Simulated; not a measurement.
# Na2N: candidate structures, part 3 of 3

2 trial structures of Na2N are relaxed, then compared.

DFT PBE, scalar-relativistic, plane waves, PAW.

## 7. The relaxation (candidate B)

input.yaml

```yaml
crystal:
  lattice:
    - [-1.9179416372, 1.9179416372, 6.6686356584]
    - [1.9179416372, -1.9179416372, 6.6686356584]
    - [1.9179416372, 1.9179416372, -6.6686356584]
  atoms:
    - { symbol: Na, position: [0.4165, 0.4165, 0.0] }
    - { symbol: Na, position: [0.1665, 0.6665, 0.5] }
    - { symbol: Na, position: [0.3335, 0.8335, 0.5] }
    - { symbol: Na, position: [0.5835, 0.5835, 0.0] }
    - { symbol: "N", position: [0.0, 0.0, 0.0], spin: 1.12 }
    - { symbol: "N", position: [0.75, 0.25, 0.5], spin: 1.12 }
basis:
  ecutwfc: 420
kpoints:
  mp_grid: { grid: [14, 14, 14] }
hamiltonian:
  xc: pbe
scf:
  occupations: { method: gaussian, width: 0.1 }
output:
  forces: true
  stress: true
  eigenvalues: true
  populations: true
magnetization:
  spin_polarized: true
relax:
  adjacent_minimum: "off"
  f_tol: 0.01
  max_steps: 80
  cell: { stress_tol: 0.05 }
```

Command:

```bash
> dft run input.yaml --threads 1 --pin off --max-ram 2560MiB --backend cpu --events-out ev --progress --plain --runs-dir out
```

The log of the run:

```text
Warning: RAYON_NUM_THREADS=1 ignored (pool sized by the plan → 1); use --threads N
basis.fft_grid_basis auto: the FFT boxes are laid along the combinations [[1, 0, 1], [0, 1, 1], [0, 0, 1]] of the cell's own vectors, 3.836, 3.836 and 7.199 Å long. The dense box has 27×27×50 points. Along the cell's own vectors, as sized, it would have 50×50×50, 3.43 times as many. Of the 16 symmetry operations that the crystal satisfies within crystal.symmetry.tolerance (time reversal apart; of a slab, those that keep its plane) the dense box along the cell's own vectors carries 16, and the one as laid loses 12 of those. basis.fft_grid_basis: typed keeps the cell's own vectors: state it where this run's energies or levels are differenced outside the engine with another run's, or held beside a run that keeps those vectors.
Engine: dft, aarch64-unknown-linux-gnu
Pseudopotentials: kind: paw
Pseudopotential: Na, paw, valence charge 9, recommended cutoff 420 eV (normal), Na.paw
Pseudopotential: N, paw, valence charge 5, recommended cutoff 420 eV (normal), N.paw
Functional definition: PBE
  parameter kappa = 0.804
  parameter beta = 0.06672455060314922
  exchange = pbe_x(kappa = kappa, mu = beta*pi^2/3)
  correlation = pbe_c(beta = beta)
Crystal: 6 atoms, lattice volume = 98.122 Å³
Basis set: ecut = 420 eV, 1907 PW (Γ), FFT grids on a1+a3, a2+a3, a3, exchange–correlation on 54×54×100 points (8 copies of the dense FFT grid, shifted against one another)
Bands: 31, of which v1, the nominal top of the filled ones, is band 23 counted from 1 (22 counted from 0)
Symmetry: 16 space group operations
Space group: I41/amd (ITA 141), of the structure as read, at distance tolerance 4.6e-5 Å
Magnetic group: BNS 141.551 (UNI 1211), of the structure as read, at distance tolerance 4.6e-5 Å
k-points: 244 of 2744
Non-local potential: Na, projectors of the file, l = 0: 3, l = 1: 2, l = 2: 1
Non-local potential: N, projectors of the file, l = 0: 2, l = 1: 2, l = 2: 1
PAW form: soft (Blöchl's): semilocal exchange-correlation on the pseudo side does not see the compensation charge
PAW one-centre angular grid: Na, 110 points (default); XC on 64 Gauss nodes
PAW one-centre angular grid: N, 110 points (default); XC on 64 Gauss nodes
Initial density: superposition of atomic densities (chi_scale 0.1, normalization cell, long waves kept (reshape's long-wave potential 0.00 eV rms))
Starting moments: Σ|m| = 2.24 μB on 2 of 6 sites
Initial wavefunctions: pseudopotential atomic-orbital guess
Functional: x = pbe(κ = 0.804, μ = 0.2195149727645171), c = pbe(β = 0.06672455060314922)
SCF iter   1: F=—  HF=-6707.474545 eV  |F-HF|=—  |Δ(HF+E_count)|=         —  Δρ=3.88e-2 (↑3.88e-2 ↓3.40e-2)  dr2=4.92e0  dr2_m=1.62e-2  M=2.008 μB ∫|m|=2.233 μB  β_m=0.30  ethr=3.10e-3  ⟨swp⟩=5.8  Hψ=64638  notcnv=0  defer=25
preconditioner: auto → Kerker (q_TF=auto, 2.405 Å⁻¹)  [metal: Δε(μ)=0.004 eV  Ē_g=8.995 eV  σ=0.100 eV  W_gap=0.02  n_scr=24 (ndim 8)  ℏωp=14.0 eV  f_vac=0.000  D(μ)=1.77/eV (n_scr^D=10)]
spin=Collinear: Kerker preconditioning applied to the charge; magnetization (m = ρ↑ − ρ↓) channel mixes plain (no charge-response kernel on spin).
SCF iter   2: F=—  HF=-6706.558005 eV  |F-HF|=—  |Δ(HF+E_count)|=   9.17e-1  Δρ=1.78e-2 (↑1.78e-2 ↓1.76e-2)  dr2=1.05e0  dr2_m=6.06e-3  M=2.001 μB ∫|m|=2.258 μB  β_m=0.30  ethr=3.10e-3  ⟨swp⟩=2.3  Hψ=23649  notcnv=0  defer=1259
SCF iter   3: F=—  HF=-6706.355817 eV  |F-HF|=—  |Δ(HF+E_count)|=   2.02e-1  Δρ=6.44e-3 (↑6.44e-3 ↓6.35e-3)  dr2=1.10e-1  dr2_m=5.92e-3  M=2.000 μB ∫|m|=2.265 μB  β_m=1.00  ethr=2.28e-3  ⟨swp⟩=2.1  Hψ=19019  notcnv=0  defer=1262
SCF iter   4: F=—  HF=-6706.361589 eV  |F-HF|=—  |Δ(HF+E_count)|=   5.77e-3  Δρ=2.06e-3 (↑1.76e-3 ↓2.06e-3)  dr2=7.53e-3  dr2_m=6.63e-4  M=2.000 μB ∫|m|=2.287 μB  β_m=1.00  ethr=2.39e-4  ⟨swp⟩=2.3  Hψ=26955  notcnv=0  defer=1258
SCF iter   5: F=—  HF=-6706.364007 eV  |F-HF|=—  |Δ(HF+E_count)|=   2.42e-3  Δρ=1.38e-3 (↑1.25e-3 ↓1.38e-3)  dr2=5.09e-3  dr2_m=1.12e-4  M=2.000 μB ∫|m|=2.295 μB  β_m=1.00  ethr=1.64e-5  ⟨swp⟩=1.4  Hψ=14961  notcnv=0  defer=1255
SCF iter   6: F=—  HF=-6706.366878 eV  |F-HF|=—  |Δ(HF+E_count)|=   2.87e-3  Δρ=6.09e-4 (↑6.09e-4 ↓5.60e-4)  dr2=6.40e-4  dr2_m=4.61e-6  M=2.000 μB ∫|m|=2.294 μB  β_m=0.30  ethr=1.11e-5  ⟨swp⟩=2.0  Hψ=24921  notcnv=0  defer=1254
Mixer restart at iter 6: flushing history
spin-set hold released at iteration 6 (site moments contracting): the magnetisation degrees of freedom join the quasi-Newton model from the next iteration; the mixer history was flushed
SCF iter   7: F=—  HF=-6706.367543 eV  |F-HF|=—  |Δ(HF+E_count)|=   6.66e-4  Δρ=4.56e-4 (↑4.56e-4 ↓4.09e-4)  dr2=4.65e-4  dr2_m=4.12e-6  M=2.000 μB ∫|m|=2.295 μB  β_m=0.63  ethr=1.39e-6  ⟨swp⟩=2.0  Hψ=22677  notcnv=0  defer=1254
SCF iter   8: F=—  HF=-6706.368377 eV  |F-HF|=—  |Δ(HF+E_count)|=   8.33e-4  Δρ=1.26e-4 (↑1.21e-4 ↓1.26e-4)  dr2=8.90e-5  dr2_m=9.44e-7  M=2.000 μB ∫|m|=2.297 μB  β_m=0.72  ethr=1.01e-6  ⟨swp⟩=3.0  Hψ=25490  notcnv=0  defer=1254
SCF iter   9: F=—  HF=-6706.368296 eV  |F-HF|=—  |Δ(HF+E_count)|=   8.06e-5  Δρ=6.01e-5 (↑6.01e-5 ↓5.77e-5)  dr2=2.92e-5  dr2_m=1.43e-7  M=2.000 μB ∫|m|=2.297 μB  β_m=0.86  ethr=1.94e-7  ⟨swp⟩=2.0  Hψ=15575  notcnv=0  defer=1254
SCF iter  10: F=—  HF=-6706.368301 eV  |F-HF|=—  |Δ(HF+E_count)|=   4.84e-6  Δρ=3.63e-5 (↑3.63e-5 ↓3.42e-5)  dr2=7.17e-6  dr2_m=8.92e-8  M=2.000 μB ∫|m|=2.297 μB  β_m=0.83  ethr=6.34e-8  ⟨swp⟩=2.0  Hψ=16626  notcnv=0  defer=1254
SCF iter  11: F=—  HF=-6706.368300 eV  |F-HF|=—  |Δ(HF+E_count)|=   8.20e-7  Δρ=1.86e-5 (↑1.10e-5 ↓1.86e-5)  dr2=5.87e-7  dr2_m=6.90e-8  M=2.000 μB ∫|m|=2.297 μB  β_m=0.92  ethr=1.56e-8  ⟨swp⟩=2.0  Hψ=16670  notcnv=0  defer=1254
SCF iter  12: F=—  HF=-6706.368300 eV  |F-HF|=—  |Δ(HF+E_count)|=   1.67e-7  Δρ=3.84e-6 (↑2.19e-6 ↓3.84e-6)  dr2=1.63e-8  dr2_m=4.61e-9  M=2.000 μB ∫|m|=2.297 μB  β_m=0.96  ethr=2.17e-10  ⟨swp⟩=8.6  Hψ=66884  notcnv=0
iter 13 did not close the SCF: its close was put off until two iterations running show no level that it waits for move by more than its bar (scf_convergence_deferred on its scf_iter line)
SCF iter  13: F=-6706.368300 eV  HF=-6706.368300 eV  |F-HF|=2.38e-10  |Δ(HF+E_count)|=   1.79e-8  Δρ=8.25e-7 (↑5.79e-7 ↓8.25e-7)  dr2=1.95e-9  dr2_m=1.15e-10  M=2.000 μB ∫|m|=2.297 μB  β_m=0.98  ethr=3.54e-11  ⟨swp⟩=3.0  Hψ=31249  notcnv=0
SCF iter  14: F=-6706.368300 eV  HF=-6706.368300 eV  |F-HF|=5.82e-11  |Δ(HF+E_count)|=  6.76e-10  Δρ=1.82e-7 (↑1.63e-7 ↓1.82e-7)  dr2=1.52e-10  dr2_m=1.07e-12  M=2.000 μB ∫|m|=2.297 μB  ethr=4.25e-12  ⟨swp⟩=1.0  Hψ=34521  notcnv=0
SCF 1 converged in 14 iterations: F = -6706.368300 eV  dr2 = 1.52e-10
relax step   1: F+E_penalty+E_count = -6706.36830030 eV  Δ(F+E_penalty+E_count) = +0.000e0 eV  max|allowed force component| = 6.798e-2 eV/Å  Δτ_max = 0.0000 Å  P = -1.650 GPa  Ω = 98.122 Å³  (14 SCF iters, dr2 threshold 1.00e-7 eV, accepted)
[... from here on, the SCF cycles and remarks between the steps are left out ...]
relax step   2: F+E_penalty+E_count = -6707.02208810 eV  Δ(F+E_penalty+E_count) = -6.538e-1 eV  max|allowed force component| = 4.343e-1 eV/Å  Δτ_max = 0.0432 Å  P = -0.978 GPa  Ω = 93.442 Å³  energy of the carried Pulay correction = +5.402e-3 eV  (7 SCF iters, dr2 threshold 6.00e-7 eV, accepted)
relax step   3: F+E_penalty+E_count = -6707.62489936 eV  Δ(F+E_penalty+E_count) = -6.028e-1 eV  max|allowed force component| = 4.780e-1 eV/Å  Δτ_max = 0.0555 Å  P = +0.036 GPa  Ω = 89.495 Å³  energy of the carried Pulay correction = +1.017e-2 eV  (7 SCF iters, dr2 threshold 6.00e-7 eV, accepted)
relax step   4: F+E_penalty+E_count = -6708.10287801 eV  Δ(F+E_penalty+E_count) = -4.780e-1 eV  max|allowed force component| = 4.078e-3 eV/Å  Δτ_max = 0.0753 Å  P = +1.142 GPa  Ω = 87.606 Å³  energy of the carried Pulay correction = +1.252e-2 eV  (10 SCF iters, dr2 threshold 6.00e-7 eV, accepted)
relax step   5: F+E_penalty+E_count = -6708.39733229 eV  Δ(F+E_penalty+E_count) = -2.945e-1 eV  max|allowed force component| = 1.755e-1 eV/Å  Δτ_max = 0.0168 Å  P = +1.012 GPa  Ω = 87.598 Å³  energy of the carried Pulay correction = +1.253e-2 eV  (6 SCF iters, dr2 threshold 6.00e-7 eV, accepted)
relax step   6: F+E_penalty+E_count = -6708.59215821 eV  Δ(F+E_penalty+E_count) = -1.948e-1 eV  max|allowed force component| = 5.746e-2 eV/Å  Δτ_max = 0.0432 Å  P = +1.332 GPa  Ω = 87.437 Å³  energy of the carried Pulay correction = +1.273e-2 eV  (9 SCF iters, dr2 threshold 6.00e-7 eV, accepted)
relax step   7: F+E_penalty+E_count = -6708.64989409 eV  Δ(F+E_penalty+E_count) = -5.774e-2 eV  max|allowed force component| = 8.285e-2 eV/Å  Δτ_max = 0.0132 Å  P = -0.259 GPa  Ω = 89.290 Å³  energy of the carried Pulay correction = +1.042e-2 eV  (6 SCF iters, dr2 threshold 6.00e-7 eV, accepted)
relax step   8: F+E_penalty+E_count = -6708.65167567 eV  Δ(F+E_penalty+E_count) = -1.782e-3 eV  max|allowed force component| = 6.024e-4 eV/Å  Δτ_max = 0.0062 Å  P = +0.021 GPa  Ω = 89.027 Å³  energy of the carried Pulay correction = +1.075e-2 eV  (6 SCF iters, dr2 threshold 5.68e-7 eV, accepted)
relax step   9: F+E_penalty+E_count = -6708.94540598 eV  Δ(F+E_penalty+E_count) = -2.937e-1 eV  max|allowed force component| = 1.456e-2 eV/Å  Δτ_max = 0.0000 Å  P = +3.022 GPa  Ω = 89.027 Å³  stress off target by 8.58e0 GPa  SCF on the basis re-selected at this cell (its energy is not comparable with the rows above)  (11 SCF iters)
relax step  10: F+E_penalty+E_count = -6709.10471734 eV  Δ(F+E_penalty+E_count) = -1.593e-1 eV  max|allowed force component| = 1.456e-3 eV/Å  Δτ_max = 0.0197 Å  P = +2.479 GPa  Ω = 91.727 Å³  energy of the carried Pulay correction = -3.581e-3 eV  (6 SCF iters, dr2 threshold 6.00e-7 eV, accepted)
relax step  11: F+E_penalty+E_count = -6709.22735746 eV  Δ(F+E_penalty+E_count) = -1.226e-1 eV  max|allowed force component| = 6.157e-3 eV/Å  Δτ_max = 0.0184 Å  P = +1.648 GPa  Ω = 95.045 Å³  energy of the carried Pulay correction = -7.801e-3 eV  (6 SCF iters, dr2 threshold 6.00e-7 eV, accepted)
relax step  12: F+E_penalty+E_count = -6709.31915191 eV  Δ(F+E_penalty+E_count) = -9.179e-2 eV  max|allowed force component| = 1.484e-2 eV/Å  Δτ_max = 0.0173 Å  P = +1.282 GPa  Ω = 97.362 Å³  energy of the carried Pulay correction = -1.072e-2 eV  (8 SCF iters, dr2 threshold 6.00e-7 eV, accepted)
relax step  13: F+E_penalty+E_count = -6709.37845897 eV  Δ(F+E_penalty+E_count) = -5.931e-2 eV  max|allowed force component| = 6.307e-3 eV/Å  Δτ_max = 0.0184 Å  P = +0.644 GPa  Ω = 100.222 Å³  energy of the carried Pulay correction = -1.419e-2 eV  (6 SCF iters, dr2 threshold 6.00e-7 eV, accepted)
relax step  14: F+E_penalty+E_count = -6709.39956496 eV  Δ(F+E_penalty+E_count) = -2.111e-2 eV  max|allowed force component| = 6.546e-3 eV/Å  Δτ_max = 0.0170 Å  P = -0.021 GPa  Ω = 102.850 Å³  energy of the carried Pulay correction = -1.732e-2 eV  (7 SCF iters, dr2 threshold 6.00e-7 eV, accepted)
relax step  15: F+E_penalty+E_count = -6709.39975917 eV  Δ(F+E_penalty+E_count) = -1.942e-4 eV  max|allowed force component| = 5.878e-3 eV/Å  Δτ_max = 0.0021 Å  P = +0.051 GPa  Ω = 102.778 Å³  energy of the carried Pulay correction = -1.725e-2 eV  (7 SCF iters, dr2 threshold 2.32e-8 eV, accepted)
relax step  16: F+E_penalty+E_count = -6709.39967745 eV  Δ(F+E_penalty+E_count) = +8.172e-5 eV  max|allowed force component| = 1.952e-3 eV/Å  Δτ_max = 0.0006 Å  P = -0.001 GPa  Ω = 102.873 Å³  energy of the carried Pulay correction = -1.736e-2 eV  (6 SCF iters, dr2 threshold 7.03e-9 eV, accepted)
Basis set: ecut = 420 eV, 2055 PW (Γ), FFT grids on a1+a3, a2+a3, a3, exchange–correlation on 48×48×144 points (8 copies of the dense FFT grid, shifted against one another)
iter 1 solved again at ethr=3.34e-6 eV; its pass at ethr=3.10e-3 eV (dr2=1.54e-3 eV) is discarded
SCF iter   1: F=—  HF=-6709.495714 eV  |F-HF|=—  |Δ(HF+E_count)|=         —  Δρ=1.27e-3 (↑1.27e-3 ↓1.14e-3)  dr2=1.76e-3  dr2_m=1.42e-4  M=2.025 μB ∫|m|=2.509 μB  β_m=0.30  ethr=3.34e-6  ⟨swp⟩=2.1  Hψ=90923  notcnv=0
preconditioner: auto → Kerker (q_TF=auto, 2.386 Å⁻¹)  [metal: Δε(μ)=0.002 eV  Ē_g=9.475 eV  σ=0.100 eV  W_gap=0.01  n_scr=22 (ndim 8)  ℏωp=13.7 eV  f_vac=0.016  D(μ)=3.06/eV (n_scr^D=22)]
spin=Collinear: Kerker preconditioning applied to the charge; magnetization (m = ρ↑ − ρ↓) channel mixes plain (no charge-response kernel on spin).
SCF iter   2: F=—  HF=-6709.506055 eV  |F-HF|=—  |Δ(HF+E_count)|=   1.03e-2  Δρ=8.19e-4 (↑8.19e-4 ↓7.40e-4)  dr2=2.83e-4  dr2_m=7.87e-5  M=2.024 μB ∫|m|=2.511 μB  β_m=0.43  ethr=3.34e-6  ⟨swp⟩=2.0  Hψ=17651  notcnv=0
SCF iter   3: F=—  HF=-6709.514593 eV  |F-HF|=—  |Δ(HF+E_count)|=   8.54e-3  Δρ=3.71e-4 (↑3.61e-4 ↓3.71e-4)  dr2=7.65e-5  dr2_m=3.01e-5  M=2.024 μB ∫|m|=2.512 μB  β_m=0.72  ethr=6.15e-7  ⟨swp⟩=2.0  Hψ=21548  notcnv=0
SCF iter   4: F=—  HF=-6709.516544 eV  |F-HF|=—  |Δ(HF+E_count)|=   1.95e-3  Δρ=1.08e-4 (↑3.38e-5 ↓1.08e-4)  dr2=9.76e-6  dr2_m=3.66e-6  M=2.024 μB ∫|m|=2.512 μB  β_m=0.86  ethr=1.66e-7  ⟨swp⟩=2.0  Hψ=24493  notcnv=0
SCF iter   5: F=—  HF=-6709.516552 eV  |F-HF|=—  |Δ(HF+E_count)|=   8.64e-6  Δρ=2.38e-5 (↑2.21e-5 ↓2.38e-5)  dr2=1.53e-6  dr2_m=2.66e-7  M=2.025 μB ∫|m|=2.512 μB  β_m=0.91  ethr=2.12e-8  ⟨swp⟩=2.0  Hψ=18576  notcnv=0
SCF iter   6: F=—  HF=-6709.516553 eV  |F-HF|=—  |Δ(HF+E_count)|=   9.65e-7  Δρ=8.23e-6 (↑8.23e-6 ↓7.00e-6)  dr2=5.06e-7  dr2_m=5.16e-9  M=2.025 μB ∫|m|=2.511 μB  β_m=0.95  ethr=3.34e-9  ⟨swp⟩=3.0  Hψ=26330  notcnv=0
Step cancelled. What follows is not a result of the run: it is the report of the last solve that finished, which converged after 6 SCF iterations.
Magnetization: 2.0285 μB (24.0143 up, 21.9857 down)
Absolute magnetization: 2.5171 μB (∫|ρ↑−ρ↓|, with the PAW one-centre terms)
Spin contamination: 0.0934 ħ² per cell (⟨S²⟩ above its minimum at these occupations)
Per-site moments (μB) at R_I (Å): [(-0.00385117206956021, 0.9804845991707412), (-0.00385117206955988, 0.9804845991707392), (-0.003851172069559629, 0.9804845991707392), (-0.0038511720695598313, 0.9804845991707412), (1.015981178446354, 1.0432856809868416), (1.0159811784463542, 1.043285680986841)]
Free energy (F): -6709.399677 eV
Harris-Foulkes:  -6709.399677 eV  (|F-HF|=1.08e-9)
Internal energy: -6709.384565 eV  (E = F + TS)
E sigma→0 (E₀):  -6709.392121 eV
Entropy (-TS):   -0.015112 eV (-2.519 meV/atom)
Fermi energy:    3.738538 eV
--- Per-component energies (eV) ---
  E_band       = -863.809000
  E_kinetic    = 734.857743
  E_local      = -5681.788597  (includes V_loc(G=0)·N_el)
  E_nonlocal   = 553.722346
  E_hartree    = 2037.397780
  E_xc         = -274.577765
  E_vxc        = -350.894979  (∫ρ·V_xc dr)
  E_paw        = -1304.751212  (= ΣΔE_a)
  E_vpaw       = -194.502453  (= ΣTr[D̂ρ^β])
  E_aug_tail   = 0.000041  (compensation charges beyond the density's cutoff)
  E_ewald      = -2774.244900
  E_smearing   = -0.015112  (= −TS)
  E_closure    = -0.000000  (closes the sum)
  Σ components = -6709.399677   (vs F -6709.399677, Δ=0.00e0)
--- Forces (eV/Å), atoms counted from 1 ---
  atom   1  Na     0.00000000    -0.00000000     0.00195157
  atom   2  Na     0.00000000     0.00000000     0.00195157
  atom   3  Na     0.00000000     0.00000000    -0.00195157
  atom   4  Na     0.00000000     0.00000000    -0.00195157
  atom   5  N      0.00000000     0.00000000     0.00000000
  atom   6  N      0.00000000    -0.00000000     0.00000000
  max |Σ_I F_I| component: 8.67e-19 eV/Å
--- Stress (GPa, compression-positive) ---
       -0.171451       0.000000       0.000000
        0.000000      -0.171451      -0.000000
        0.000000      -0.000000      -0.197194
  P = ⅓ Tr σ = -0.1800 GPa (-1.800 kbar)
--- Band table (eV; the first three rows and the last of 488) ---
  k-point 0 ↑: bands = ["-47.8996", "-47.8940", "-47.8357", "-47.8301", "-20.1554", "-20.0895", "-19.7271", "-19.7271", "-19.7219", "-19.7219", "-19.7215", "-19.6640", "-19.6640", "-19.6625", "-19.6625", "-19.6542", "-9.0596", "-9.0333", "0.8482", "1.9485", "3.1142", "3.4643", "3.4643", "3.4652", "3.4652", "5.4524", "8.5337", "11.2980", "11.8165", "13.3549", "13.7841"]
[... 3 lines left out ...]
End of that report.
Error: SIGTERM received: cancelled by the caller after 6 completed SCF iterations
```

Run time: 21 min. Hardware: 1 thread of Arm Neoverse V2, shared host.

It was stopped at the time limit.

## 8. Results

The summary covers parts 1 to 3. Changes of volume or cell count from the first structure of part 1.

Formation energies count from the elements, computed with the same settings in runs not shown here.

```
                          quantity                                                                      value
               cell (conventional)  a = 5.842 Å, b = 5.842 Å, c = 5.731 Å, α = 90.00°, β = 90.00°, γ = 90.00°
                       space group                                                           I4/mcm (No. 140)
                            volume                                                              16.30 Å³/atom
                   gap on the mesh                                                               none (metal)
formation energy from the elements                                                             +0.567 eV/atom
                    largest moment                                                                    0.28 μB
```

What this shows: The space group stayed I4/mcm, and from the first guess the volume went from 16.38 to 16.30 Å³/atom. The formation energy of +0.57 eV/atom is positive, so the elements lie lower than this structure; another structure of the compound can lie lower. Candidate B gave no relaxed structure.
